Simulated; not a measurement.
# UPBE0/def2-SVPD run of GeSiH4F (SMILES F[SiH][GeH3])

Aim: the vertical doublet–quartet gap of GeSiH4F at UPBE0/def2-SVPD, from 2 runs. 

The results are computed with an electronic-structure code.

33 further runs of the same task are left out: 33 set aside as unsound or not needed. Runs told in other sessions of the task aren't counted.

**1. The molecule**

GeSiH4F: 7 atoms, total charge 0, spin state doublet. SMILES: `F[SiH][GeH3]`. The shape is that of a PBE0-D4/def2-TZVP optimisation.

Bond lengths: F1–Si2 1.610 Å, Si2–Ge3 2.386 Å, Si2–H4 1.494 Å, Ge3–H5 1.538 Å, Ge3–H6 1.535 Å, Ge3–H7 1.540 Å. Angles: F1–Si2–Ge3 110.1°, F1–Si2–H4 106.6°, Ge3–Si2–H4 113.1°, Si2–Ge3–H5 107.6°, Si2–Ge3–H6 109.9°, Si2–Ge3–H7 112.2°, H5–Ge3–H6 109.0°, H5–Ge3–H7 109.1°, H6–Ge3–H7 109.0°.

**2. The energy at UPBE0/def2-SVPD**

File run.yaml:

```yaml
crystal:
  periodic: [false, false, false]
  atoms:
    - {symbol: F, position_ang: [-0.828200, -1.797600, 1.409500]}
    - {symbol: Si, position_ang: [-0.880400, -1.140500, -0.059400]}
    - {symbol: Ge, position_ang: [0.333800, 0.913400, -0.081600]}
    - {symbol: H, position_ang: [-0.325400, -2.158700, -1.001700]}
    - {symbol: H, position_ang: [0.289700, 1.465200, -1.516000]}
    - {symbol: H, position_ang: [-0.331000, 1.924700, 0.863100]}
    - {symbol: H, position_ang: [1.802700, 0.725500, 0.340400]}
basis:
  gaussian: {orbitals: def2-SVPD}
accuracy: high
hamiltonian: {xc: pbe0}
magnetization: {spin_polarized: true, initial_magnetization: 1}
output: {orbitals: {seedname: orbitals}}
```

Started as:

```sh
$ dft run run.yaml --threads 1 --pin off --max-ram 3480MiB --events-out events.jsonl --progress --plain --runs-dir runs
```

Standard output:

```text
Warning: RAYON_NUM_THREADS=1 ignored (pool sized by the plan → 1); use --threads N
Functional definition: PBE0
  name "PBE0"
  parameter a = 0.25
  parameter kappa = 0.804
  parameter beta = 0.06672455060314922
  exchange = (1 - a)*pbe_x(kappa = kappa, mu = beta*pi^2/3) + a*exact_x
  correlation = pbe_c(beta = beta)
2290 factors; integrals over basis functions are off by at most 4.5e-9 eV
mean field evaluation 1: about -67151.5526 eV, gradient 2.3e1 eV
mean field evaluation 2: about -67148.8388 eV, gradient 3.8e1 eV
mean field evaluation 4: about -67153.2265 eV, gradient 9.5e-1 eV
mean field evaluation 8: about -67153.2980 eV, gradient 7.1e-2 eV
mean field evaluation 16: about -67153.2981 eV, gradient 1.1e-4 eV
mean field -67153.29809240 eV, -2467.8381867553 hartree, gradient 2.7e-8 eV, S^2 0.752888; 0 other end points of the search recorded, 0 dependent functions left out
reference -67153.29809573 eV, -2467.8381868778 hartree; 30, 29 occupied and 87, 88 virtual orbitals, 2290 factors
Total energy: -67153.29809573 eV, -2467.8381868778 hartree
```

It took 38 s on 1 thread of Arm Neoverse N1, shared host; peak memory 0.62 GiB.

**3. The quartet, same level**

File molecule.yaml:

```yaml
crystal:
  periodic: [false, false, false]
  atoms:
    - {symbol: F, position_ang: [-0.828200, -1.797600, 1.409500]}
    - {symbol: Si, position_ang: [-0.880400, -1.140500, -0.059400]}
    - {symbol: Ge, position_ang: [0.333800, 0.913400, -0.081600]}
    - {symbol: H, position_ang: [-0.325400, -2.158700, -1.001700]}
    - {symbol: H, position_ang: [0.289700, 1.465200, -1.516000]}
    - {symbol: H, position_ang: [-0.331000, 1.924700, 0.863100]}
    - {symbol: H, position_ang: [1.802700, 0.725500, 0.340400]}
basis:
  gaussian: {orbitals: def2-SVPD}
magnetization: {spin_polarized: true, initial_magnetization: 3}
accuracy: high
output: {orbitals: {seedname: orbitals}}
hamiltonian: {xc: {name: PBE0}}
```

Started as:

```sh
$ dft run molecule.yaml --threads 1 --pin off --max-ram 3480MiB --events-out events.jsonl --progress --plain --runs-dir runs
```

Standard output:

```text
Warning: RAYON_NUM_THREADS=1 ignored (pool sized by the plan → 1); use --threads N
Functional definition: PBE0
  name "PBE0"
  parameter a = 0.25
  parameter kappa = 0.804
  parameter beta = 0.06672455060314922
  exchange = (1 - a)*pbe_x(kappa = kappa, mu = beta*pi^2/3) + a*exact_x
  correlation = pbe_c(beta = beta)
2290 factors; integrals over basis functions are off by at most 4.5e-9 eV
mean field evaluation 1: about -67145.4937 eV, gradient 2.3e1 eV
mean field evaluation 2: about -67137.8254 eV, gradient 5.3e1 eV
mean field evaluation 4: about -67147.3078 eV, gradient 1.6e0 eV
mean field evaluation 8: about -67147.4301 eV, gradient 3.0e-1 eV
mean field evaluation 16: about -67147.4320 eV, gradient 7.1e-3 eV
mean field evaluation 32: about -67147.4320 eV, gradient 1.8e-6 eV
mean field -67147.43200189 eV, -2467.6226119052 hartree, gradient 6.5e-8 eV, S^2 3.754058; 4 other end points of the search recorded, 0 dependent functions left out
reference -67147.43200564 eV, -2467.6226120431 hartree; 31, 28 occupied and 86, 89 virtual orbitals, 2290 factors
Total energy: -67147.43200564 eV, -2467.6226120431 hartree
```

It took 57 s on 1 thread of Arm Neoverse N1, shared host; peak memory 0.62 GiB.

**4. Outcome**

Level: UPBE0/def2-SVPD.

```
                                        quantity           value
                           doublet: total energy  -2467.83819 Eh
     doublet: HOMO energy (highest over α and β)        -6.30 eV
      doublet: LUMO energy (lowest over α and β)        -2.74 eV
                                   doublet: ⟨S²⟩           0.753
                           quartet: total energy  -2467.62261 Eh
     quartet: HOMO energy (highest over α and β)        -2.91 eV
                                   quartet: ⟨S²⟩           3.754
vertical energy of the quartet above the doublet        5.866 eV
```

What this shows: At this shape the quartet lies 5.87 eV (566 kJ/mol) above the doublet.
